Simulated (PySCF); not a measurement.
# TPSS/def2-TZVP run of K2 (SMILES [K][K])

What is the energy change on altering one bond length of K2 at TPSS/def2-TZVP? The job is set up through a Python script.

The calculation is run with PySCF 2.14.0.

5 further runs of the same task are left out: 1 that didn't finish, 4 set aside as unsound or not needed.

## 1. Starting point

K2 has 2 atoms, charge 0, and is taken as a singlet. SMILES: `[K][K]`. Geometry: a GFN2-xTB relaxation, a rough one for these elements and not checked as a minimum.

Bond lengths: K1–K2 3.390 Å.

## 2. The energy at TPSS/def2-TZVP

Contents of run.py:

```python
from pyscf import gto, dft

mol = gto.M(
    atom='''
K      0.000000     0.000000     0.000000
K      0.000000     0.000000     6.407116
''',
    max_memory=1860,
    basis='def2-tzvp',
    unit='bohr',
    verbose=3,
)

myscf = dft.RKS(mol, xc='tpss')
myscf.conv_tol = 1e-10
myscf.grids.level = 5
myscf.kernel()
if not myscf.converged:
    myscf = myscf.newton().run(myscf.mo_coeff, myscf.mo_occ)

e_final = myscf.e_tot
print('E = %.10f Eh' % e_final)
```

Launch:

```
OMP_NUM_THREADS=1 python run.py
```

Output:

```text
converged SCF energy = -1199.86431954417
E = -1199.8643195442 Eh
```

Run time: 6.9 s. Hardware: 1 thread of Arm Neoverse V2, shared host; peak memory 0.34 GiB.

## 3. The distorted shape at the same level

Contents of geometry.xyz:

```xyz
2
K2
K      0.000000     0.000000    -0.508600
K      0.000000     0.000000     3.390500
```

Contents of run.py:

```python
from pyscf import gto, dft

mol = gto.M(
    atom='geometry.xyz',
    max_memory=1860,
    basis='def2-tzvp',
    verbose=3,
    charge=0,
)

myscf = dft.RKS(mol, xc='tpss')
myscf.grids.level = 5
myscf.conv_tol = 1e-10
myscf.kernel()
if not myscf.converged:
    myscf = myscf.newton().run(myscf.mo_coeff, myscf.mo_occ)

e_final = myscf.e_tot
print('E = %.10f Eh' % e_final)
```

Launch:

```
OMP_NUM_THREADS=1 python run.py
```

Output:

```text
converged SCF energy = -1199.87052255698
E = -1199.8705225570 Eh
```

Run time: 6.9 s. Hardware: 1 thread of Arm Neoverse V2, shared host; peak memory 0.34 GiB.

## 4. Results

At TPSS/def2-TZVP:

```
                                                         quantity           value
                                        first shape: total energy  -1199.86432 Eh
                                       first shape: dipole moment          0.00 D
                                         first shape: HOMO energy        -2.56 eV
                                         first shape: LUMO energy        -1.34 eV
                                       first shape: HOMO–LUMO gap         1.22 eV
                                    distorted shape: total energy  -1199.87052 Eh
                                   distorted shape: dipole moment          0.00 D
                                     distorted shape: HOMO energy        -2.46 eV
                                     distorted shape: LUMO energy        -1.41 eV
                                   distorted shape: HOMO–LUMO gap         1.05 eV
energy change with the K1–K2 bond stretched from 3.390 to 3.899 Å       -0.169 eV
```

What this shows: With the K1–K2 bond stretched from 3.390 to 3.899 Å the energy falls by 0.17 eV (16.3 kJ/mol). The first shape isn't relaxed at this level, so the change isn't measured from a minimum.
